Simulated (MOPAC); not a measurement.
# C2H8NY (SMILES [CH3][Y]([CH3])[NH2]) at PM6-D3

Aim: the adiabatic ionisation energy of C2H8NY at PM6-D3, from 2 runs. 

Program for the calculation: MOPAC 23.2.5.

2 further runs of the same task are left out: 2 set aside as unsound or not needed.

## (1) The structure to begin with

The species is C2H8NY (12 atoms), meant as a singlet with charge 0. SMILES: `[CH3][Y]([CH3])[NH2]`. All atoms were displaced at random from a relaxed shape. The run starts from this shape.

Bond lengths: C1–Y2 2.386 Å, Y2–C3 2.345 Å, Y2–N4 2.125 Å, C1–H5 1.066 Å, C1–H6 1.089 Å, C1–H7 1.111 Å, C3–H8 1.100 Å, C3–H9 1.123 Å, C3–H10 1.104 Å, N4–H11 1.013 Å, N4–H12 1.002 Å. Some angles: C1–Y2–C3 115.4°, C1–Y2–N4 118.3°, C3–Y2–N4 118.6°, Y2–C1–H5 113.2°, Y2–C1–H6 112.3°, Y2–C1–H7 113.4°, Y2–C3–H8 113.3°, Y2–C3–H9 115.8°, Y2–C3–H10 110.8°, Y2–N4–H11 125.6°.

## (2) A structure relaxation at PM6-D3

Contents of mol.mop:

```
CYCLES=300 CHARGE=0 GNORM=0.02 MULLIK DISP GRADIENTS PM6-D3 AUX(PRECISION=6) T=10M THREADS=1


C      1.391399 +1     1.444102 +1    -0.918272 +1
Y      0.250373 +1    -0.204618 +1     0.374730 +1
C     -1.978256 +1     0.298283 +1     0.903931 +1
N      0.800371 +1    -2.240988 +1     0.119418 +1
H      0.797878 +1     2.306959 +1    -1.116333 +1
H      1.739330 +1     1.051902 +1    -1.872304 +1
H      2.334553 +1     1.798759 +1    -0.449261 +1
H     -2.130817 +1     1.348024 +1     1.194437 +1
H     -2.440269 +1    -0.323445 +1     1.717246 +1
H     -2.633519 +1     0.143887 +1     0.028650 +1
H      1.622941 +1    -2.573581 +1    -0.370060 +1
H      0.250889 +1    -3.032283 +1     0.395578 +1
```

Launch:

```
mopac mol.mop
```

mol.out:

```text
MOPAC v23.2.5
PM6-D3 CALCULATION RESULTS
[...]
 *  GNORM      - EXIT WHEN GRADIENT NORM DROPS BELOW 0.020
[...]
           Empirical Formula: C2 H8 N Y  =    12 atoms
      MOLECULAR POINT GROUP   :   C1
[...]
 CYCLE:     1 TIME:   0.008 TIME LEFT: 10.00M  GRAD.:   111.446 HEAT: -7.902253
[...]
 CYCLE:   113 TIME:   0.000 TIME LEFT:  9.99M  GRAD.:     0.097 HEAT: -30.52006
[...]
     SCF FIELD WAS ACHIEVED
[...]
                              SUM =        -30.52006 KCAL/MOL = FINAL HEAT OF FORMATION
          TOTAL ENERGY            =       -570.67877 EV
          ELECTRONIC ENERGY       =      -1814.10606 EV
          CORE-CORE REPULSION     =       1243.42729 EV
          COSMO AREA              =        159.06 SQUARE ANGSTROMS
          COSMO VOLUME            =        180.36 CUBIC ANGSTROMS
          GRADIENT NORM           =          0.09705          =       0.02802 PER ATOM
          IONIZATION POTENTIAL    =          7.974737 EV
          HOMO LUMO ENERGIES (EV) =         -7.975 -0.033
          NO. OF FILLED LEVELS    =         12
          MOLECULAR WEIGHT        =        134.9978         POINT GROUP:  C1
[...]
              NET ATOMIC CHARGES AND DIPOLE CONTRIBUTIONS
  ATOM NO.   TYPE          CHARGE      No. of ELECS.   s-Pop       p-Pop       d-Pop
    1          C          -0.875650        4.8757     1.08517     3.79048
    2          Y           1.120936        1.8791     0.03789     0.90650     0.93467
    3          C          -0.896283        4.8963     1.08491     3.81138
    4          N          -0.812742        5.8127     1.56429     4.24845
    5          H           0.180409        0.8196     0.81959
    6          H           0.188660        0.8113     0.81134
    7          H           0.166686        0.8333     0.83331
    8          H           0.166734        0.8333     0.83327
    9          H           0.186535        0.8135     0.81346
   10          H           0.178867        0.8211     0.82113
   11          H           0.197983        0.8020     0.80202
   12          H           0.197867        0.8021     0.80213
 DIPOLE           X         Y         Z       TOTAL
 POINT-CHG.    -0.156     0.571    -0.381     0.704
 HYBRID        -0.131    -0.655    -0.268     0.720
 SUM           -0.288    -0.084    -0.650     0.715
[...]
 * JOB ENDED NORMALLY *
[...]
```

Wall time 0.48 s (1 thread of Arm Neoverse N1, shared host).

The path in brief:

| step | energy from the first frame kept (eV) | largest force (eV/Å) |
| --- | --- | --- |
| 0 | 0.0000 | 3.8819 |
| 5 | -0.7402 | 0.7875 |
| 10 | -0.9360 | 0.3985 |
| 15 | -0.9559 | 0.1295 |
| 20 | -0.9612 | 0.0235 |
| 25 | -0.9624 | 0.0416 |
| 30 | -0.9662 | 0.0935 |
| 35 | -0.9681 | 0.0942 |
| 40 | -0.9700 | 0.0279 |
| 45 | -0.9722 | 0.0211 |
| 50 | -0.9728 | 0.0482 |
| 55 | -0.9736 | 0.0130 |
| 60 | -0.9747 | 0.0924 |
| 65 | -0.9783 | 0.0466 |
| 70 | -0.9790 | 0.0092 |
| 75 | -0.9796 | 0.0519 |
| 80 | -0.9798 | 0.0040 |
| 85 | -0.9801 | 0.0266 |
| 90 | -0.9806 | 0.0477 |
| 95 | -0.9808 | 0.0068 |
| 100 | -0.9808 | 0.0095 |
| 105 | -0.9807 | 0.0178 |
| 110 | -0.9808 | 0.0077 |
| 112 | -0.9808 | 0.0022 |

After the run. Bond lengths: C1–Y2 2.054 Å, Y2–C3 2.068 Å, Y2–N4 2.241 Å, C1–H5 1.125 Å, C1–H6 1.128 Å, C1–H7 1.092 Å, C3–H8 1.093 Å, C3–H9 1.125 Å, C3–H10 1.117 Å, N4–H11 1.008 Å, N4–H12 1.007 Å. Some angles: C1–Y2–C3 131.0°, C1–Y2–N4 116.3°, C3–Y2–N4 112.5°, Y2–C1–H5 96.6°, Y2–C1–H6 94.7°, Y2–C1–H7 137.1°, Y2–C3–H8 130.8°, Y2–C3–H9 96.7°, Y2–C3–H10 102.1°, Y2–N4–H11 127.1°.

## (3) The doublet cation: a geometry optimisation at PM6-D3

Contents of mol.mop:

```
DISP CHARGE=1 GNORM=0.05 CYCLES=300 PM6-D3 AUX(PRECISION=6) T=10M THREADS=1


C      1.437240 +1     1.304038 +1    -0.686039 +1
Y      0.120420 +1    -0.020824 +1     0.168553 +1
C     -1.767682 +1     0.265038 +1     0.962260 +1
N      0.707183 +1    -2.182981 +1     0.106638 +1
H      0.686778 +1     1.826054 +1    -1.342042 +1
H      1.998917 +1     0.516226 +1    -1.266318 +1
H      2.156032 +1     2.050888 +1    -0.344088 +1
H     -2.214152 +1     1.138106 +1     1.444893 +1
H     -1.725839 +1    -0.577496 +1     1.705853 +1
H     -2.427225 +1    -0.035710 +1     0.112846 +1
H      1.576552 +1    -2.567083 +1    -0.228428 +1
H      0.172663 +1    -2.974918 +1     0.426237 +1
```

Launch:

```
mopac mol.mop
```

mol.out:

```text
MOPAC v23.2.5
PM6-D3 CALCULATION RESULTS
[...]
 *  GNORM      - EXIT WHEN GRADIENT NORM DROPS BELOW 0.050
[...]
           Empirical Formula: C2 H8 N Y  =    12 atoms
      MOLECULAR POINT GROUP   :   C1
[...]
 CYCLE:     1 TIME:   0.031 TIME LEFT: 10.00M  GRAD.:   136.637 HEAT:  138.2001
[...]
 CYCLE:   136 TIME:   0.008 TIME LEFT:  9.99M  GRAD.:     0.080 HEAT:  117.2732
[...]
     SCF FIELD WAS ACHIEVED
[...]
                              SUM =        117.27317 KCAL/MOL = FINAL HEAT OF FORMATION
          TOTAL ENERGY            =       -564.26623 EV
          ELECTRONIC ENERGY       =      -1797.33692 EV
          CORE-CORE REPULSION     =       1233.07068 EV
          COSMO AREA              =        161.16 SQUARE ANGSTROMS
          COSMO VOLUME            =        182.57 CUBIC ANGSTROMS
          GRADIENT NORM           =          0.07959          =       0.02298 PER ATOM
          IONIZATION POTENTIAL    =         13.028529 EV
          ALPHA SOMO LUMO (EV)    =        -13.029 -4.303
          BETA  SOMO LUMO (EV)    =        -13.043 -4.677
          NO. OF ALPHA ELECTRONS  =         12
          NO. OF BETA  ELECTRONS  =         11
          MOLECULAR WEIGHT        =        134.9978         POINT GROUP:  C1
[...]
              NET ATOMIC CHARGES AND DIPOLE CONTRIBUTIONS
  ATOM NO.   TYPE          CHARGE      No. of ELECS.   s-Pop       p-Pop       d-Pop
    1          C          -0.857956        4.8580     1.09788     3.76008
    2          Y           1.313805        1.6862     0.02412     0.83643     0.82565
    3          C          -0.857139        4.8571     1.09787     3.75927
    4          N          -0.250150        5.2502     1.62830     3.62185
    5          H           0.201059        0.7989     0.79894
    6          H           0.200171        0.7998     0.79983
    7          H           0.199956        0.8000     0.80004
    8          H           0.200991        0.7990     0.79901
    9          H           0.199673        0.8003     0.80033
   10          H           0.199811        0.8002     0.80019
   11          H           0.226624        0.7734     0.77338
   12          H           0.223153        0.7768     0.77685
 DIPOLE           X         Y         Z       TOTAL
 POINT-CHG.     0.388    -2.331    -0.697     2.464
 HYBRID        -0.215    -0.255    -0.527     0.623
 SUM            0.173    -2.587    -1.224     2.867
[...]
                    (S**2)  =    0.759356
[...]
 * JOB ENDED NORMALLY *
[...]
```

It took 0.81 s on 1 thread of Arm Neoverse N1, shared host.

Step by step:

| step | energy from the first frame kept (eV) | largest force (eV/Å) |
| --- | --- | --- |
| 0 | 0.0000 | 4.7417 |
| 6 | -0.7279 | 0.2304 |
| 12 | -0.7915 | 0.2924 |
| 18 | -0.8444 | 0.2613 |
| 24 | -0.8567 | 0.0385 |
| 30 | -0.8599 | 0.0878 |
| 36 | -0.8632 | 0.0242 |
| 42 | -0.8690 | 0.0849 |
| 48 | -0.8774 | 0.1146 |
| 54 | -0.8868 | 0.0758 |
| 60 | -0.8938 | 0.0980 |
| 66 | -0.8972 | 0.1004 |
| 72 | -0.9010 | 0.0929 |
| 78 | -0.9035 | 0.0302 |
| 84 | -0.9046 | 0.0307 |
| 90 | -0.9051 | 0.0206 |
| 96 | -0.9055 | 0.0126 |
| 102 | -0.9065 | 0.0205 |
| 108 | -0.9067 | 0.0093 |
| 114 | -0.9075 | 0.0101 |
| 120 | -0.9072 | 0.0763 |
| 126 | -0.9075 | 0.0037 |
| 132 | -0.9075 | 0.0022 |
| 135 | -0.9075 | 0.0016 |

After the run. Bond lengths: C1–Y2 1.996 Å, Y2–C3 1.996 Å, Y2–N4 2.605 Å, C1–H5 1.136 Å, C1–H6 1.138 Å, C1–H7 1.104 Å, C3–H8 1.136 Å, C3–H9 1.104 Å, C3–H10 1.138 Å, N4–H11 1.012 Å, N4–H12 1.011 Å. Some angles: C1–Y2–C3 165.3°, C1–Y2–N4 97.6°, C3–Y2–N4 97.1°, Y2–C1–H5 99.6°, Y2–C1–H6 98.4°, Y2–C1–H7 137.4°, Y2–C3–H8 99.8°, Y2–C3–H9 137.4°, Y2–C3–H10 98.2°, Y2–N4–H11 123.8°.

## (4) What came out

At PM6-D3:

```
                                                               quantity           value
                                 run 1, PM6-D3: total energy at the end    -20.97206 Eh
                                           run 1, PM6-D3: dipole moment          0.72 D
                                             run 1, PM6-D3: HOMO energy        -7.97 eV
                                             run 1, PM6-D3: LUMO energy        -0.03 eV
                                           run 1, PM6-D3: HOMO–LUMO gap         7.94 eV
                                       run 1, PM6-D3: dispersion energy    -7.09 kJ/mol
                                       run 1, PM6-D3: heat of formation  -30.5 kcal/mol
                                doublet cation: total energy at the end    -20.73640 Eh
                             doublet cation: HOMO energy (over α and β)       -13.03 eV
                             doublet cation: LUMO energy (over α and β)        -4.68 eV
                                      doublet cation: dispersion energy    -7.43 kJ/mol
                                      doublet cation: heat of formation  117.3 kcal/mol
                                                   doublet cation: ⟨S²⟩           0.759
adiabatic ionisation energy (to the doublet cation, no zero-point term)        6.409 eV
```

**Reading.** The adiabatic ionisation energy (to the doublet cation, no zero-point term) is 6.41 eV (618 kJ/mol). The optimisation (run 1, PM6-D3) took 112 steps and changed the energy by -0.981 eV. Mulliken charges (run 1, PM6-D3) run from -1.16 on C3 to +1.73 on Y2. The optimisation (doublet cation) took 135 steps and changed the energy by -0.907 eV.
